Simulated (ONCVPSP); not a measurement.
**Niobium: generating and testing an ONCV potential**

Aim: build the potential from the settings below, then test how well it stands in for the atom: other configurations, scattering, ghost states and the plane-wave cutoff that it needs.

Program: ONCVPSP 4.0.1. Reference atom: PBE, scalar-relativistic, spherical and spin-unpolarised. All values are calculated.

## (1) Settings

The settings as typed:

| Item | Value |
| --- | --- |
| element | niobium (Nb, Z = 41) |
| type | optimised norm-conserving Vanderbilt (ONCV) |
| frozen core | [Kr] |
| valence charge | 5 |
| reference configuration | 4d4.5 5s0.5 |
| partial waves | 5s: rc 3.20 bohr, ncon 4, nbas 7, qcut 1.6 1/bohr, 1 projector; p scattering state at 0.06 Ha: rc 3.30 bohr, ncon 5, nbas 8, qcut 2.3 1/bohr, 2 projectors, debl 1.2 Ha; 4d: rc 2.00 bohr, ncon 3, nbas 7, qcut 4.6 1/bohr, 2 projectors, debl 0.8 Ha |
| local potential | polynomial inside 1.70 bohr (lpopt 5, dvloc0 0 Ha) |
| core correction | not asked for |

An earlier all-electron run gives the scale for the radii.

All-electron outer shells of the reference configuration (PBE, scalar-relativistic, ld1.x):

```json
{"shell": "4p", "level (eV)": "-33.59", "outermost node (bohr)": "0.54", "outermost maximum (bohr)": "1.12"}
{"shell": "5s", "level (eV)": "-3.70", "outermost node (bohr)": "1.41", "outermost maximum (bohr)": "3.12"}
{"shell": "4d", "level (eV)": "-2.41", "outermost node (bohr)": "0.55", "outermost maximum (bohr)": "1.51"}
{"shell": "5p", "level (eV)": "-0.98", "outermost node (bohr)": "1.64", "outermost maximum (bohr)": "4.42"}
```

## (2) The generation run

File Nb.dat:

```
# ATOM AND REFERENCE CONFIGURATION
# atsym  z   nc   nv     iexc    psfile
  Nb 41.00    8    2        4      upf
#
#   n    l    f
    1    0    2.00
    2    0    2.00
    2    1    6.00
    3    0    2.00
    3    1    6.00
    3    2   10.00
    4    0    2.00
    4    1    6.00
    4    2    4.50
    5    0    0.50
#
# PSEUDOPOTENTIAL AND OPTIMIZATION
# lmax
    2
#
#   l,   rc,      ep,       ncon, nbas, qcut
    0    3.20    0.00    4    7    1.60
    1    3.30    0.06    5    8    2.30
    2    2.00    0.00    3    7    4.60
#
# LOCAL POTENTIAL
# lloc, lpopt,  rc(5),   dvloc0
    4    5    1.70    0.00
#
# VANDERBILT-KLEINMAN-BYLANDER PROJECTORs
# l, nproj, debl
    0    1    3.60
    1    2    1.20
    2    2    0.80
#
# MODEL CORE CHARGE
# icmod, fcfact, rcfact
    0    0.00    0.00
#
# LOG DERIVATIVE ANALYSIS
# epsh1, epsh2, depsh
   -2.00    5.00    0.02
#
# OUTPUT GRID
# rlmax, drl
    6.00    0.01
#
# TEST CONFIGURATIONS
# ncnf
    4
# nvcnf
#   n    l    f
    2
    4    2    4.00
    5    0    1.00
#
    2
    4    2    4.00
    5    0    0.00
#
    2
    4    2    3.00
    5    0    0.00
#
    2
    4    2    3.00
    5    0    1.00
#
```

On the command line:

```sh
$ oncvpsp.x < Nb.dat > Nb.out
```

The output, Nb.out (without the consistency checks and plot data):

```text
ONCVPSP  (Optimized Norm-Conservinng Vanderbilt PSeudopotential)
scalar-relativistic version 4.0.1

#   n    l    f        energy (Ha)
    1    0    2.00    -6.9116746E+02
    2    0    2.00    -9.6643466E+01
    2    1    6.00    -8.6288826E+01
    3    0    2.00    -1.6093354E+01
    3    1    6.00    -1.2708311E+01
    3    2   10.00    -7.1754602E+00
    4    0    2.00    -2.1097886E+00
    4    1    6.00    -1.2344632E+00
    4    2    4.50    -8.8682088E-02
    5    0    0.50    -1.3582670E-01

Reference configufation results
  iterations    28
  all-electron total energy (Ha)   -3.81959158D+03

Begin loop to  construct optimized pseudo wave functions
and semi-local pseudopoentials for all angular momenta

Calculating optimized projector #   1

 for l=   0

    Fraction of norm inside rc  0.377254
    Optimizing pswf for qcut=   1.60 a_B^-1,  ecut=   1.27 Ha
    Residual kinetic energy error=  7.19D-03 Ha

    Energy error per electron        Cutoff
         Ha          eV             Ha
         0.01000     0.27211        1.08
         0.00100     0.02721        5.76
         0.00010     0.00272       10.75
         0.00001     0.00027       13.23

WARNING wellstate: moderately localized bound state found for n= 5 l=  1
WARNING scattering state with energy  0.05000000
WARNING will be used for the first projector

   Wellstate for l =  1  n =  5
     eigenvalue =   0.0500
     asymptotic potential =   0.5500
     half-point radius =  5.6865

   Wellstate for l =  1  n =  7
     eigenvalue =   1.2500
     asymptotic potential =   1.7500
     half-point radius =  6.2217

Calculating optimized projector #   1

 for l=   1

    Fraction of norm inside rc  0.359641
    Optimizing pswf for qcut=   2.30 a_B^-1,  ecut=   2.64 Ha
    Residual kinetic energy error=  2.17D-04 Ha

    Energy error per electron        Cutoff
         Ha          eV             Ha
         0.01000     0.27211        0.84
         0.00100     0.02721        1.84
         0.00010     0.00272        9.10
         0.00001     0.00027       16.95

Calculating optimized projector #   2

 for l=   1

    Fraction of norm inside rc  0.189613
    Optimizing pswf for qcut=   2.30 a_B^-1,  ecut=   2.64 Ha
    Residual kinetic energy error=  3.14D-02 Ha

    Energy error per electron        Cutoff
         Ha          eV             Ha
         0.01000     0.27211        5.78
         0.00100     0.02721       20.92
         0.00010     0.00272       24.34
         0.00001     0.00027       26.96

   Wellstate for l =  2  n =  5
     eigenvalue =   0.7113
     asymptotic potential =   1.2113
     half-point radius =  4.1829

Calculating optimized projector #   1

 for l=   2

    Fraction of norm inside rc  0.496418
    Optimizing pswf for qcut=   4.61 a_B^-1,  ecut=  10.62 Ha
    Residual kinetic energy error=  2.91D-03 Ha

    Energy error per electron        Cutoff
         Ha          eV             Ha
         0.01000     0.27211        9.02
         0.00100     0.02721       17.59
         0.00010     0.00272       49.02
         0.00001     0.00027      100.72

Calculating optimized projector #   2

 for l=   2

    Fraction of norm inside rc  0.198122
    Optimizing pswf for qcut=   4.61 a_B^-1,  ecut=  10.62 Ha
    Residual kinetic energy error=  4.92D-03 Ha

    Energy error per electron        Cutoff
         Ha          eV             Ha
         0.01000     0.27211        9.70
         0.00100     0.02721       13.21
         0.00010     0.00272       31.56
         0.00001     0.00027       68.83

Construct Vanderbilt / Kleinmman-Bylander projectors

B matrix Hermiticity error, ll=   1
   1   2   -4.0990E-05

  Orthonormal projector coefficients  3.7074E+00  6.2489E-01

B matrix Hermiticity error, ll=   2
   1   2    5.9425E-05

  Orthonormal projector coefficients -2.6735E+00 -1.5397E+00

Pseudoatom total energy   -4.769854

Diagnostic tests using Vanderbilt-Kleinman-Bylander pseudopotentials
  1 or more projectors used as specified by nproj input data

   l    rcore       rmatch      e in        delta e   norm test  slope test

   0   3.2031253   3.3003791  -0.1358267  -0.0000002   0.9999999   1.0000090

   1   3.3003791   3.4005858   0.0500000   0.0000005   1.0000201   1.0000201
   1   3.3003791   3.4005858   1.2500000   0.0000025   0.9999573   0.9999573

   2   2.0087756   2.0697664  -0.0886821  -0.0000884   0.9999358   0.9991948
   2   2.0087756   2.0697664   0.7113179  -0.0000263   1.0000578   1.0000578

 Testing for bound ghosts
   n   l    E NL Schr. Eq   E Basis Diag.   E Cutoff

       0                       -1.987829     12.19  WARNING - GHOST(-)
   1   0       -0.135827       -0.134392     12.19

   2   1       -0.036000       -0.025751     27.59

   3   2       -0.088771       -0.081472     63.83

 Testing for highly-localized positive-energy ghosts
       l    <radius>/rc     E Basis Diag.   E Cutoff

       1        0.337150        1.049327     27.59  WARNING - GHOST(+)

Test configuration 0

   n   l     f        eae           eps        diff
   1   0  2.0000 -691.16746403
   2   0  2.0000  -96.64346602
   2   1  6.0000  -86.28882552
   3   0  2.0000  -16.09335444
   3   1  6.0000  -12.70831115
   3   2 10.0000   -7.17546024
   4   0  2.0000   -2.10978857
   4   1  6.0000   -1.23446321
   4   2  4.5000   -0.08868209   -0.08877052   -8.84D-05
   5   0  0.5000   -0.13582670   -0.13582692   -2.26D-07

    Total energies and differences
      AE_ref= -3.81959158D+03  AE_tst= -3.81959158D+03  dif=  0.00D+00
      PS_ref= -4.76985431D+00  PS_tst= -4.76985431D+00  dif= -1.07D-14
      PSP excitation error=  1.07D-14

Test configuration 1

   n   l     f        eae           eps        diff
   1   0  2.0000 -691.20290143
   2   0  2.0000  -96.68177154
   2   1  6.0000  -86.32691751
   3   0  2.0000  -16.13122659
   3   1  6.0000  -12.74619995
   3   2 10.0000   -7.21355889
   4   0  2.0000   -2.14593718
   4   1  6.0000   -1.26862757
   4   2  4.0000   -0.11173118   -0.11207426   -3.43D-04
   5   0  1.0000   -0.14633998   -0.14654938   -2.09D-04

    Total energies and differences
      AE_ref= -3.81959158D+03  AE_tst= -3.81961209D+03  dif= -2.05D-02
      PS_ref= -4.76985431D+00  PS_tst= -4.79034151D+00  dif= -2.05D-02
      PSP excitation error= -2.41D-05

Test configuration 2

   n   l     f        eae           eps        diff
   1   0  2.0000 -691.43928562
   2   0  2.0000  -96.91438472
   2   1  6.0000  -86.55977926
   3   0  2.0000  -16.36471742
   3   1  6.0000  -12.97966768
   3   2 10.0000   -7.44673710
   4   0  2.0000   -2.38164956
   4   1  6.0000   -1.50567377
   4   2  4.0000   -0.34208150   -0.34095076    1.13D-03

    Total energies and differences
      AE_ref= -3.81959158D+03  AE_tst= -3.81936817D+03  dif=  2.23D-01
      PS_ref= -4.76985431D+00  PS_tst= -4.54713772D+00  dif=  2.23D-01
      PSP excitation error=  6.94D-04

Test configuration 3

   n   l     f        eae           eps        diff
   1   0  2.0000 -691.85416461
   2   0  2.0000  -97.33380226
   2   1  6.0000  -86.97885088
   3   0  2.0000  -16.78199945
   3   1  6.0000  -13.39694346
   3   2 10.0000   -7.86443472
   4   0  2.0000   -2.78903468
   4   1  6.0000   -1.90630911
   4   2  3.0000   -0.70189529   -0.70092942    9.66D-04

    Total energies and differences
      AE_ref= -3.81959158D+03  AE_tst= -3.81885220D+03  dif=  7.39D-01
      PS_ref= -4.76985431D+00  PS_tst= -4.03231101D+00  dif=  7.38D-01
      PSP excitation error=  1.84D-03

Test configuration 4

   n   l     f        eae           eps        diff
   1   0  2.0000 -691.55185594
   2   0  2.0000  -97.03515258
   2   1  6.0000  -86.67996307
   3   0  2.0000  -16.48328084
   3   1  6.0000  -13.09826449
   3   2 10.0000   -7.56598737
   4   0  2.0000   -2.49192931
   4   1  6.0000   -1.60982637
   4   2  3.0000   -0.41900461   -0.41935796   -3.53D-04
   5   0  1.0000   -0.38585554   -0.38582092    3.46D-05

    Total energies and differences
      AE_ref= -3.81959158D+03  AE_tst= -3.81935419D+03  dif=  2.37D-01
      PS_ref= -4.76985431D+00  PS_tst= -4.53206422D+00  dif=  2.38D-01
      PSP excitation error= -4.00D-04
```

Run time: 3 s. Hardware: 1 thread of Intel Xeon 6975P-C, shared host.

The projector energies used in the p channel were 0.050, 1.250 Ha; the program set a typed value aside.

Partial waves on a coarse radial grid (AE all-electron, PS pseudo):

```csv
r (bohr),5s AE,5s PS,4d AE,4d PS
0.165,-0.0354,0.0156,-0.2198,0.0042
0.330,0.1572,0.0338,-0.2846,0.0326
0.495,0.0263,0.0562,-0.0891,0.1027
0.660,-0.1560,0.0825,0.1610,0.2160
0.825,-0.2482,0.1111,0.3725,0.3550
0.990,-0.2423,0.1402,0.5233,0.4942
1.155,-0.1695,0.1687,0.6164,0.6118
1.320,-0.0630,0.1975,0.6640,0.6918
1.485,0.0531,0.2287,0.6795,0.7224
1.650,0.1643,0.2651,0.6738,0.7050
1.815,0.2633,0.3081,0.6548,0.6637
1.980,0.3471,0.3569,0.6282,0.6283
2.145,0.4152,0.4084,0.5974,0.5974
2.310,0.4685,0.4579,0.5649,0.5649
2.475,0.5085,0.5004,0.5321,0.5321
2.640,0.5368,0.5328,0.4999,0.4999
2.805,0.5551,0.5539,0.4688,0.4688
2.970,0.5650,0.5648,0.4391,0.4390
3.135,0.5677,0.5677,0.4109,0.4108
3.300,0.5645,0.5645,0.3841,0.3841
3.465,0.5566,0.5566,0.3589,0.3589
3.630,0.5448,0.5448,0.3352,0.3351
3.795,0.5299,0.5299,0.3129,0.3128
3.960,0.5127,0.5127,0.2920,0.2919
4.125,0.4937,0.4937,0.2723,0.2722
4.290,0.4735,0.4735,0.2539,0.2538
```

## (3) The configuration tests of the same run

The tests as a table, with energies relative to 4d4.5 5s0.5.

```tsv
valence configuration	charge	ΔE all-electron (eV)	error AE − PS (meV)
4d4 5s1	0	-0.558	-0.7
4d4 5s0	+1	6.079	+19
4d3 5s0	+2	20.120	+50
4d3 5s1	+1	6.460	-11
```

## (4) Logarithmic derivatives

Taken from the files of the generation run. The phase is arctan(r·R′/R) of the radial function R, unwrapped, with energies in Ha. A pole is an energy at which the radial function vanishes at the test radius. The pseudo phase is shifted by a multiple of π to meet the all-electron one at the reference energy. Levels narrower than the energy grid can be missing from the poles. The last column is the largest difference on the grid between −0.5 and +0.5 Ha.

| channel | radius (bohr) | reference (Ha) | poles AE | poles PS | window around the reference with phases within 0.05 rad (Ha) | largest difference near zero (rad) |
| --- | --- | --- | --- | --- | --- | --- |
| s | 3.24 | -0.14 | 0.57, 3.44 | 0.50, 1.91 | below 0.7 | 0.015 |
| p | 3.34 | 0.05 | -1.22, 0.90, 3.66 | 0.88, 1.06, 3.45 | -1.1 to 1.0 | 0.010 |
| d | 2.03 | -0.09 | 0.79 | 0.79 | below 2.4 | 0.001 |

Phases (rad) along the scan:

| E (Ha) | s AE | s PS | d AE | d PS |
| --- | --- | --- | --- | --- |
| -1.98 | 1.377 | 1.417 | 1.209 | 1.208 |
| -1.62 | 1.338 | 1.335 | 1.141 | 1.140 |
| -1.26 | 1.284 | 1.281 | 1.026 | 1.024 |
| -0.90 | 1.178 | 1.173 | 0.782 | 0.781 |
| -0.54 | 0.851 | 0.842 | 0.131 | 0.130 |
| -0.18 | -0.678 | -0.678 | -0.856 | -0.856 |
| 0.18 | -1.380 | -1.387 | -1.298 | -1.298 |
| 0.54 | -1.562 | -1.591 | -1.487 | -1.487 |
| 0.90 | -1.680 | -1.844 | -1.601 | -1.601 |
| 1.26 | -1.853 | -4.238 | -1.694 | -1.694 |
| 1.62 | -2.621 | -4.628 | -1.793 | -1.794 |
| 1.98 | -4.261 | -4.730 | -1.930 | -1.937 |
| 2.34 | -4.527 | -4.815 | -2.189 | -2.221 |
| 2.70 | -4.619 | -4.964 | -2.824 | -2.969 |
| 3.06 | -4.671 | -5.768 | -3.765 | -3.914 |
| 3.42 | -4.710 | -7.463 | -4.212 | -4.295 |
| 3.78 | -4.746 | -7.687 | -4.399 | -4.456 |
| 4.14 | -4.788 | -7.764 | -4.498 | -4.545 |
| 4.50 | -4.851 | -7.808 | -4.561 | -4.604 |
| 4.86 | -5.002 | -7.841 | -4.605 | -4.648 |

## (5) Plane-wave cutoff and ghosts

From the same output: the cutoffs (Ha) at which the residual kinetic energy of the hardest occupied pseudo-wave falls to 1 and 0.1 mHa per electron are 18 Ha and 49 Ha.

The program's own ghost test: GHOST(-) flagged for s at -54.1 eV; GHOST(+) flagged for p at 28.6 eV.

Cutoff (Ha) at which the first wave of each channel reaches a given error (Ha per electron):

```
  error     s     p      d
1.0e-02   1.1   0.8    9.0
3.2e-03   1.9   1.4   10.7
1.0e-03   5.8   1.8   17.6
3.2e-04   9.4   2.7   41.5
1.0e-04  10.7   9.1   49.0
3.2e-05  11.8  15.3   68.0
1.0e-05  13.2  17.0  100.7
```

## (6) Summary of results

| quantity | value |
| --- | --- |
| cutoffs for 1 and 0.1 mHa per electron, occupied waves | 18 Ha and 49 Ha |
| bound ghosts | s at -54.09 eV |
| GHOST(+) flags | p at 29 eV |
| largest test error (AE − PS) | +50 meV, for 4d3 5s0 |
| largest phase difference near zero energy, channels read | 0.015 rad |
| projector energies reset by the program | p: 0.050, 1.250 Ha |

A bound ghost (s) makes it unfit for use: electrons can fall into a state that the atom doesn't have. Close by lies the frozen 4s level (-57.4 eV). The worst unpolarised test, 4d3 5s0, is off by 50 meV on 20.1 eV; by total energies transferability rates as fair. It counts as of middling hardness, with 18 Ha needed at the looser tolerance. The tighter tolerance needs 49 Ha, and converged work needs a cutoff nearer that. At the looser tolerance the 4d wave is the slowest; 5s needs 6 Ha. Near zero energy the phases of the channels with partial waves agree within 0.015 rad. The program also flags highly localised states, GHOST(+) (p). These are tests on the free atom; a crystal test is still owed.
